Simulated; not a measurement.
# MoC2: a trial structure relaxed, part 2 of 2

Where does MoC2 go from the start given, Ti2Pd type (I4/mmm, No. 139)?

DFT PBE, scalar-relativistic, plane waves, PAW. Earlier steps stand in the parts before.

## (4) The relaxation

File input.yaml:

```yaml
crystal:
  lattice:
    - [-1.5466139512, 1.5466139512, 2.9232590001]
    - [1.5466139512, -1.5466139512, 2.9232590001]
    - [1.5466139512, 1.5466139512, -2.9232590001]
  atoms:
    - { symbol: Mo, position: [0.0, 0.0, 0.0] }
    - { symbol: C, position: [0.3810264926, 0.3810264926, 0.0] }
    - { symbol: C, position: [0.6189735074, 0.6189735074, 0.0] }
basis:
  ecutwfc: 420
kpoints:
  mp_grid: { grid: [18, 18, 18] }
hamiltonian:
  xc: pbe
scf:
  occupations: { method: gaussian, width: 0.1 }
output:
  forces: true
  stress: true
  eigenvalues: true
relax:
  adjacent_minimum: "off"
  f_tol: 0.01
  max_steps: 80
  cell: { stress_tol: 0.05 }
```

Log:

```text
Warning: RAYON_NUM_THREADS=1 ignored (pool sized by the plan → 1); use --threads N
Engine: dft, x86_64-unknown-linux-gnu
Pseudopotentials: kind: paw
Pseudopotential: Mo, paw, valence charge 14, recommended cutoff 420 eV (normal), Mo.paw
Pseudopotential: C, paw, valence charge 4, recommended cutoff 420 eV (normal), C.paw
Functional definition: PBE
  parameter kappa = 0.804
  parameter beta = 0.06672455060314922
  exchange = pbe_x(kappa = kappa, mu = beta*pi^2/3)
  correlation = pbe_c(beta = beta)
Crystal: 3 atoms, lattice volume = 27.970 Å³
Basis set: ecut = 420 eV, 541 PW (Γ), exchange–correlation on 50×50×50 points (8 copies of the dense FFT grid, shifted against one another)
Bands: 15, of which v1, the nominal top of the filled ones, is band 11 counted from 1 (10 counted from 0)
Symmetry: 16 space group operations
Space group: I4/mmm (ITA 139), of the structure as read, at distance tolerance 3.0e-5 Å
k-points: 480 of 5832
Non-local potential: Mo, projectors of the file, l = 0: 3, l = 1: 2, l = 2: 2, l = 3: 1
Non-local potential: C, projectors of the file, l = 0: 2, l = 1: 2, l = 2: 1
PAW form: soft (Blöchl's): semilocal exchange-correlation on the pseudo side does not see the compensation charge
PAW one-centre angular grid: Mo, 590 points (default); XC on 64 Gauss nodes
PAW one-centre angular grid: C, 110 points (default); XC on 64 Gauss nodes
Initial density: superposition of atomic densities (neutral atoms: chi_scale 0, normalization atom), corrected by the library's trained network
Initial wavefunctions: pseudopotential atomic-orbital guess
Functional: x = pbe(κ = 0.804, μ = 0.2195149727645171), c = pbe(β = 0.06672455060314922)
SCF iter   1: F=—  HF=-5455.037100 eV  |F-HF|=—  |Δ(HF+E_count)|=         —  Δρ=1.64e-2  dr2=4.91e-2  ethr=1.77e-3  ⟨swp⟩=5.3  Hψ=37320  notcnv=0
preconditioner: auto → Kerker (q_TF=auto, 2.621 Å⁻¹)  [metal: Δε(μ)=0.006 eV  Ē_g=9.181 eV  σ=0.100 eV  W_gap=0.03  n_scr=10 (ndim 8)  ℏωp=26.3 eV  f_vac=0.000  D(μ)=1.79/eV (n_scr^D=14)]
SCF iter   2: F=—  HF=-5455.025084 eV  |F-HF|=—  |Δ(HF+E_count)|=   1.20e-2  Δρ=8.07e-3  dr2=1.37e-2  ethr=2.23e-4  ⟨swp⟩=1.0  Hψ=11042  notcnv=0
SCF iter   3: F=—  HF=-5455.021070 eV  |F-HF|=—  |Δ(HF+E_count)|=   4.01e-3  Δρ=9.93e-4  dr2=2.75e-4  ethr=6.25e-5  ⟨swp⟩=2.9  Hψ=13379  notcnv=0
SCF iter   4: F=—  HF=-5455.021044 eV  |F-HF|=—  |Δ(HF+E_count)|=   2.56e-5  Δρ=2.06e-4  dr2=1.10e-5  ethr=1.25e-6  ⟨swp⟩=2.0  Hψ=9533  notcnv=0
SCF iter   5: F=—  HF=-5455.021048 eV  |F-HF|=—  |Δ(HF+E_count)|=   3.89e-6  Δρ=4.49e-5  dr2=4.23e-7  ethr=5.01e-8  ⟨swp⟩=2.5  Hψ=12061  notcnv=0  defer=1
SCF iter   6: F=-5455.021048 eV  HF=-5455.021048 eV  |F-HF|=4.87e-9  |Δ(HF+E_count)|=   8.80e-8  Δρ=1.05e-5  dr2=1.66e-8  ethr=4.55e-10  ⟨swp⟩=5.7  Hψ=32649  notcnv=0
SCF 1 converged in 6 iterations: F = -5455.021048 eV  dr2 = 1.66e-8
relax step   1: F+E_penalty+E_count = -5455.02104804 eV  Δ(F+E_penalty+E_count) = +0.000e0 eV  max|allowed force component| = 1.550e-1 eV/Å  Δτ_max = 0.0000 Å  P = +0.063 GPa  Ω = 27.970 Å³  (6 SCF iters, dr2 threshold 1.00e-7 eV, accepted)
Crystal: 3 atoms, lattice volume = 28.006 Å³
Initial density: handed on by an earlier stage of this run
Initial wavefunctions: those handed on with the density
iter 1 solved again at ethr=7.67e-7 eV; its pass at ethr=3.10e-3 eV (dr2=1.69e-4 eV) is discarded
SCF iter   1: F=—  HF=-5455.021754 eV  |F-HF|=—  |Δ(HF+E_count)|=         —  Δρ=8.32e-4  dr2=1.95e-4  ethr=7.67e-7  ⟨swp⟩=2.0  Hψ=46741  notcnv=0
preconditioner: auto → Kerker (q_TF=auto, 2.621 Å⁻¹)  [metal: Δε(μ)=0.001 eV  Ē_g=9.156 eV  σ=0.100 eV  W_gap=0.01  n_scr=10 (ndim 8)  ℏωp=26.3 eV  f_vac=0.000  D(μ)=1.78/eV (n_scr^D=14)]
SCF iter   2: F=—  HF=-5455.021713 eV  |F-HF|=—  |Δ(HF+E_count)|=   4.16e-5  Δρ=4.56e-4  dr2=6.08e-5  ethr=7.67e-7  ⟨swp⟩=1.2  Hψ=7472  notcnv=0
SCF iter   3: F=—  HF=-5455.021688 eV  |F-HF|=—  |Δ(HF+E_count)|=   2.42e-5  Δρ=6.64e-5  dr2=1.43e-6  ethr=2.76e-7  ⟨swp⟩=2.1  Hψ=9458  notcnv=0
iter 4 did not close the SCF: its close was put off for the readings that it lacked (scf_convergence_deferred on its scf_iter line)
SCF iter   4: F=-5455.021688 eV  HF=-5455.021688 eV  |F-HF|=2.02e-8  |Δ(HF+E_count)|=   5.42e-7  Δρ=1.99e-5  dr2=6.21e-8  ethr=6.50e-9  ⟨swp⟩=2.0  Hψ=9569  notcnv=0
iter 5 did not close the SCF: its close was put off for the readings that it lacked (scf_convergence_deferred on its scf_iter line)
SCF iter   5: F=-5455.021688 eV  HF=-5455.021688 eV  |F-HF|=1.10e-10  |Δ(HF+E_count)|=   1.19e-8  Δρ=2.22e-6  dr2=1.41e-9  ethr=2.82e-10  ⟨swp⟩=2.1  Hψ=10070  notcnv=0
SCF iter   6: F=-5455.021688 eV  HF=-5455.021688 eV  |F-HF|=7.28e-12  |Δ(HF+E_count)|=  1.18e-10  Δρ=5.04e-7  dr2=5.46e-11  ethr=6.41e-12  ⟨swp⟩=1.1  Hψ=20294  notcnv=0
SCF 2 converged in 6 iterations: F = -5455.021688 eV  dr2 = 5.46e-11
relax step   2: F+E_penalty+E_count = -5455.02168781 eV  Δ(F+E_penalty+E_count) = -6.398e-4 eV  max|allowed force component| = 3.682e-2 eV/Å  Δτ_max = 0.0023 Å  P = -0.206 GPa  Ω = 28.006 Å³  energy of the carried Pulay correction = -7.908e-5 eV  (6 SCF iters, dr2 threshold 3.00e-7 eV, accepted)
Crystal: 3 atoms, lattice volume = 27.979 Å³
iter 1 solved again at ethr=4.96e-7 eV; its pass at ethr=3.10e-3 eV (dr2=1.09e-4 eV) is discarded
SCF iter   1: F=—  HF=-5455.021837 eV  |F-HF|=—  |Δ(HF+E_count)|=         —  Δρ=5.44e-4  dr2=1.11e-4  ethr=4.96e-7  ⟨swp⟩=2.0  Hψ=46722  notcnv=0
preconditioner: auto → Kerker (q_TF=auto, 2.621 Å⁻¹)  [metal: Δε(μ)=0.001 eV  Ē_g=9.165 eV  σ=0.100 eV  W_gap=0.01  n_scr=10 (ndim 8)  ℏωp=26.3 eV  f_vac=0.000  D(μ)=1.77/eV (n_scr^D=14)]
SCF iter   2: F=—  HF=-5455.021822 eV  |F-HF|=—  |Δ(HF+E_count)|=   1.51e-5  Δρ=2.71e-4  dr2=2.80e-5  ethr=4.96e-7  ⟨swp⟩=1.0  Hψ=7220  notcnv=0
SCF iter   3: F=—  HF=-5455.021813 eV  |F-HF|=—  |Δ(HF+E_count)|=   8.39e-6  Δρ=5.08e-5  dr2=1.05e-6  ethr=1.27e-7  ⟨swp⟩=2.2  Hψ=9375  notcnv=0
iter 4 did not close the SCF: its close was put off for the readings that it lacked (scf_convergence_deferred on its scf_iter line)
SCF iter   4: F=-5455.021813 eV  HF=-5455.021813 eV  |F-HF|=1.44e-8  |Δ(HF+E_count)|=   3.28e-7  Δρ=1.19e-5  dr2=3.09e-8  ethr=4.78e-9  ⟨swp⟩=2.0  Hψ=9215  notcnv=0
iter 5 did not close the SCF: its close was put off for the readings that it lacked (scf_convergence_deferred on its scf_iter line)
SCF iter   5: F=-5455.021813 eV  HF=-5455.021813 eV  |F-HF|=8.37e-11  |Δ(HF+E_count)|=   4.10e-9  Δρ=1.77e-6  dr2=7.55e-10  ethr=1.40e-10  ⟨swp⟩=2.4  Hψ=10456  notcnv=0
SCF iter   6: F=-5455.021813 eV  HF=-5455.021813 eV  |F-HF|=3.09e-11  |Δ(HF+E_count)|=  2.91e-11  Δρ=5.02e-7  dr2=7.46e-11  ethr=3.43e-12  ⟨swp⟩=1.0  Hψ=20020  notcnv=0
SCF 3 converged in 6 iterations: F = -5455.021813 eV  dr2 = 7.46e-11
relax step   3: F+E_penalty+E_count = -5455.02181315 eV  Δ(F+E_penalty+E_count) = -1.253e-4 eV  max|allowed force component| = 1.067e-2 eV/Å  Δτ_max = 0.0007 Å  P = +0.065 GPa  Ω = 27.979 Å³  energy of the carried Pulay correction = -2.109e-5 eV  (6 SCF iters, dr2 threshold 2.83e-7 eV, accepted)
Crystal: 3 atoms, lattice volume = 27.984 Å³
iter 1 solved again at ethr=7.70e-9 eV; its pass at ethr=3.10e-3 eV (dr2=1.69e-6 eV) is discarded
SCF iter   1: F=—  HF=-5455.021803 eV  |F-HF|=—  |Δ(HF+E_count)|=         —  Δρ=6.70e-5  dr2=1.69e-6  ethr=7.70e-9  ⟨swp⟩=1.0  Hψ=41225  notcnv=0
preconditioner: auto → Kerker (q_TF=auto, 2.621 Å⁻¹)  [metal: Δε(μ)=0.002 eV  Ē_g=9.161 eV  σ=0.100 eV  W_gap=0.01  n_scr=10 (ndim 8)  ℏωp=26.3 eV  f_vac=0.000  D(μ)=1.77/eV (n_scr^D=14)]
SCF iter   2: F=—  HF=-5455.021806 eV  |F-HF|=—  |Δ(HF+E_count)|=   2.82e-6  Δρ=3.60e-5  dr2=4.81e-7  ethr=7.67e-9  ⟨swp⟩=1.0  Hψ=7200  notcnv=0
iter 3 did not close the SCF: its close was put off for the readings that it lacked (scf_convergence_deferred on its scf_iter line)
SCF iter   3: F=-5455.021806 eV  HF=-5455.021806 eV  |F-HF|=1.55e-9  |Δ(HF+E_count)|=   1.27e-7  Δρ=3.75e-6  dr2=3.40e-9  ethr=2.19e-9  ⟨swp⟩=2.2  Hψ=9998  notcnv=0
iter 4 did not close the SCF: its close was put off for the readings that it lacked (scf_convergence_deferred on its scf_iter line)
SCF iter   4: F=-5455.021806 eV  HF=-5455.021806 eV  |F-HF|=1.82e-12  |Δ(HF+E_count)|=  5.24e-10  Δρ=8.59e-7  dr2=1.02e-10  ethr=1.54e-11  ⟨swp⟩=2.1  Hψ=10461  notcnv=0
iter 5 did not close the SCF: its close was put off for the readings that it lacked (scf_convergence_deferred on its scf_iter line)
SCF iter   5: F=-5455.021806 eV  HF=-5455.021806 eV  |F-HF|=1.82e-12  |Δ(HF+E_count)|=  7.28e-12  Δρ=1.24e-7  dr2=3.18e-12  ethr=1.00e-12  ⟨swp⟩=1.0  Hψ=7219  notcnv=0
SCF iter   6: F=-5455.021806 eV  HF=-5455.021806 eV  |F-HF|=9.09e-13  |Δ(HF+E_count)|=  1.82e-12  Δρ=2.75e-8  dr2=2.01e-13  ethr=1.00e-12  ⟨swp⟩=1.0  Hψ=16320  notcnv=0
SCF 4 converged in 6 iterations: F = -5455.021806 eV  dr2 = 2.01e-13
relax step   4: F+E_penalty+E_count = -5455.02180550 eV  Δ(F+E_penalty+E_count) = +7.651e-6 eV  max|allowed force component| = 5.330e-3 eV/Å  Δτ_max = 0.0000 Å  P = +0.008 GPa  Ω = 27.984 Å³  energy of the carried Pulay correction = -3.067e-5 eV  (6 SCF iters, dr2 threshold 4.25e-8 eV, accepted)
Initial wavefunctions: pseudopotential atomic-orbital guess (no wavefunctions were taken with the density)
iter 1 solved again at ethr=4.47e-8 eV; its pass at ethr=3.10e-3 eV (dr2=9.83e-6 eV) is discarded
SCF iter   1: F=—  HF=-5455.021803 eV  |F-HF|=—  |Δ(HF+E_count)|=         —  Δρ=6.10e-5  dr2=2.59e-8  ethr=4.47e-8  ⟨swp⟩=3.7  Hψ=57036  notcnv=0
SCF iter   2: F=—  HF=-5455.021809 eV  |F-HF|=—  |Δ(HF+E_count)|=   5.92e-6  Δρ=3.11e-5  dr2=6.79e-9  ethr=1.18e-10  ⟨swp⟩=2.2  Hψ=11364  notcnv=0
SCF iter   3: F=—  HF=-5455.021809 eV  |F-HF|=—  |Δ(HF+E_count)|=   7.99e-7  Δρ=5.71e-7  dr2=3.22e-11  ethr=3.08e-11  ⟨swp⟩=1.1  Hψ=7539  notcnv=0
iter 4 did not close the SCF: its close was put off for the readings that it lacked (scf_convergence_deferred on its scf_iter line)
SCF iter   4: F=-5455.021809 eV  HF=-5455.021809 eV  |F-HF|=3.64e-12  |Δ(HF+E_count)|=  8.64e-11  Δρ=2.10e-7  dr2=5.65e-12  ethr=1.00e-12  ⟨swp⟩=1.3  Hψ=7549  notcnv=0
iter 5 did not close the SCF: its close was put off for the readings that it lacked (scf_convergence_deferred on its scf_iter line)
SCF iter   5: F=-5455.021809 eV  HF=-5455.021809 eV  |F-HF|=1.82e-12  |Δ(HF+E_count)|=  5.46e-12  Δρ=1.64e-8  dr2=4.98e-14  ethr=1.00e-12  ⟨swp⟩=1.0  Hψ=7200  notcnv=0
iter 6 did not close the SCF: its close was put off for the readings that it lacked (scf_convergence_deferred on its scf_iter line)
SCF iter   6: F=-5455.021809 eV  HF=-5455.021809 eV  |F-HF|=0.00e0  |Δ(HF+E_count)|=  1.82e-12  Δρ=6.44e-9  dr2=1.39e-14  ethr=1.00e-12  ⟨swp⟩=1.0  Hψ=7200  notcnv=0
iter 7 did not close the SCF: its close was put off for the readings that it lacked (scf_convergence_deferred on its scf_iter line)
SCF iter   7: F=-5455.021809 eV  HF=-5455.021809 eV  |F-HF|=0.00e0  |Δ(HF+E_count)|=    0.00e0  Δρ=1.69e-9  dr2=9.47e-16  ethr=1.00e-12  ⟨swp⟩=1.0  Hψ=7200  notcnv=0
SCF iter   8: F=-5455.021809 eV  HF=-5455.021809 eV  |F-HF|=9.09e-13  |Δ(HF+E_count)|=  9.09e-13  Δρ=4.26e-10  dr2=4.36e-17  ethr=1.00e-12  ⟨swp⟩=2.3  Hψ=19696  notcnv=0
SCF 5 converged in 8 iterations: F = -5455.021809 eV  dr2 = 4.36e-17
relax step   5: F+E_penalty+E_count = -5455.02180932 eV  Δ(F+E_penalty+E_count) = -3.821e-6 eV  max|allowed force component| = 5.453e-3 eV/Å  Δτ_max = 0.0000 Å  P = +0.009 GPa  Ω = 27.984 Å³  stress off target by 1.51e-2 GPa  SCF on the basis re-selected at this cell (its energy is not comparable with the rows above)  (8 SCF iters)
basis re-selected at this cell: Δ(F+E_penalty+E_count) = -3.821e-6 eV, ΔP = +0.001 GPa vs the last step (what re-selecting the basis moved, of the pressure what is left beyond the Pulay correction that the steps carried, after the strain that the cell walked since its last selection, with what the two solves' SCF thresholds leave and, on support functions, any second-order correction that the steps lacked; it is no measure of the basis error at this ecutwfc). This SCF's stress stands 1.51e-2 GPa from its target on what of the cell is left free (relax.cell.stress_tol is 5.00e-2 GPa) and its largest allowed force component is 5.45e-3 eV/Å (relax.f_tol is 1.00e-2 eV/Å): within both
SCF converged after 8 iterations
Free energy (F): -5455.021809 eV
Harris-Foulkes:  -5455.021809 eV  (|F-HF|=9.09e-13)
Internal energy: -5455.012971 eV  (E = F + TS)
E sigma→0 (E₀):  -5455.017390 eV
Entropy (-TS):   -0.008838 eV (-2.946 meV/atom)
Fermi energy:    17.400552 eV
--- Per-component energies (eV) ---
  E_band       = -46.277458
  E_kinetic    = 618.875929
  E_local      = -1007.171229  (includes V_loc(G=0)·N_el)
  E_nonlocal   = 197.061964
  E_hartree    = 324.491268
  E_xc         = -279.661583
  E_vxc        = -348.300798  (∫ρ·V_xc dr)
  E_paw        = -3398.625063  (= ΣΔE_a)
  E_vpaw       = -155.725924  (= ΣTr[D̂ρ^β])
  E_aug_tail   = 0.000065  (compensation charges beyond the density's cutoff)
  E_ewald      = -1909.984321
  E_smearing   = -0.008838  (= −TS)
  E_closure    = 0.000000  (closes the sum)
  Σ components = -5455.021809   (vs F -5455.021809, Δ=0.00e0)
--- Forces (eV/Å), atoms counted from 1 ---
  atom   1  Mo     0.00000000    -0.00000000    -0.00000000
  atom   2  C      0.00000000     0.00000000    -0.00545251
  atom   3  C     -0.00000000     0.00000000     0.00545251
  max |Σ_I F_I| component: 1.39e-17 eV/Å
--- Stress (GPa, compression-positive) ---
        0.005843       0.000000       0.000000
        0.000000       0.005843      -0.000000
        0.000000      -0.000000       0.015129
  P = ⅓ Tr σ = 0.0089 GPa (0.089 kbar)
--- Band table (eV; the first three rows and the last of 480) ---
  k-point 0: bands = ["-44.3573", "-18.4343", "-18.4343", "-18.1494", "0.0477", "9.2232", "12.7994", "13.8433", "14.1625", "14.1625", "14.6692", "14.6692", "17.0033", "19.2038", "24.0755"]
  k-point 1: bands = ["-44.3554", "-18.4475", "-18.4433", "-18.1497", "0.1302", "9.2719", "12.4232", "13.5381", "13.8753", "14.0316", "14.6977", "15.1145", "17.5636", "19.5706", "23.4774"]
  k-point 2: bands = ["-44.3498", "-18.4844", "-18.4693", "-18.1506", "0.3592", "9.3962", "11.8599", "12.6148", "13.1468", "13.6778", "15.7313", "15.9091", "18.1167", "20.6562", "22.2882"]
  k-point 479: bands = ["-44.3452", "-18.4646", "-18.4646", "-18.3265", "0.9133", "7.4085", "13.1072", "13.2777", "13.2777", "14.5537", "17.2966", "17.4751", "17.4751", "21.5585", "22.9145"]
--- Relaxed structure (4 steps of the walk, 4 accepted, 1 SCFs on fresh bases) ---
  F+E_penalty+E_count = -5455.02180932 eV   max|allowed force component| = 5.453e-3 eV/Å   (the final SCF, on the basis selected at the relaxed cell)
  cell:  # Å, volume = 27.9839 Å³
    - [-1.544641362708664, 1.544641362708664, 2.9321904738897206]
    - [1.544641362708664, -1.544641362708664, 2.9321904738897206]
    - [1.544641362708664, 1.544641362708664, -2.9321904738897206]
  atoms:
    - { symbol: Mo, position: [2.4725877806206883e-20, 2.4725877806206465e-20, -3.8444028999130362e-34] }
    - { symbol: C, position: [0.3815264758747405, 0.3815264758747405, -6.295009460752186e-35] }
    - { symbol: C, position: [0.6184735241252596, 0.6184735241252596, -1.079528429985402e-34] }
```

Run time: 74 s. Hardware: 1 thread of an x86-64 CPU, shared host; peak memory 0.62 GiB.

Step by step:

| step | E - E(step 1) (eV/cell) | largest force component (eV/Å) | pressure (GPa) | volume (Å³) |
| --- | --- | --- | --- | --- |
| 1 | 0.0000 | 0.1550 | 0.06 | 27.97 |
| 2 | -0.0006 | 0.0368 | -0.21 | 28.01 |
| 3 | -0.0008 | 0.0107 | 0.06 | 27.98 |
| 4 | -0.0008 | 0.0053 | 0.01 | 27.98 |
| 5 | -0.0008 | 0.0055 | 0.01 | 27.98 |

Step 1 is the start. Step 5 repeats the geometry before it on a plane-wave basis chosen anew for that cell, so its energy need not be comparable with the rows above.

Lengths and angles in the start's conventional setting:

|  | before | after | change |
| --- | --- | --- | --- |
| a (Å) | 3.093 | 3.089 | -0.1 % |
| b (Å) | 3.093 | 3.089 | -0.1 % |
| c (Å) | 5.847 | 5.864 | +0.3 % |
| volume (Å³/atom) | 9.32 | 9.33 | 0.0 % |
| shortest distance (Å) | 1.391 | 1.390 | -0.1 % |
| space group (0.01 Å) | I4/mmm | I4/mmm | same |

Forces and stress were held to the start's 16 operations: a distortion of lower symmetry was not tested.

## (5) Results

What follows sums up all 2 parts. Changes of volume or cell count from the first structure of part 1.

Formation energies count from the elements, computed with the same settings in runs not shown here.

| quantity | value |
| --- | --- |
| cell (conventional) | a = 3.089 Å, b = 3.089 Å, c = 5.864 Å, α = 90.00°, β = 90.00°, γ = 90.00° |
| space group | I4/mmm (No. 139) |
| volume | 9.33 Å³/atom |
| gap on the mesh | none (metal) |
| formation energy from the elements | +0.965 eV/atom |

In words: The space group stayed I4/mmm, and from the first guess the volume went from 10.90 to 9.33 Å³/atom. The formation energy of +0.96 eV/atom is positive, so the elements lie lower than this structure; another structure of the compound can lie lower.
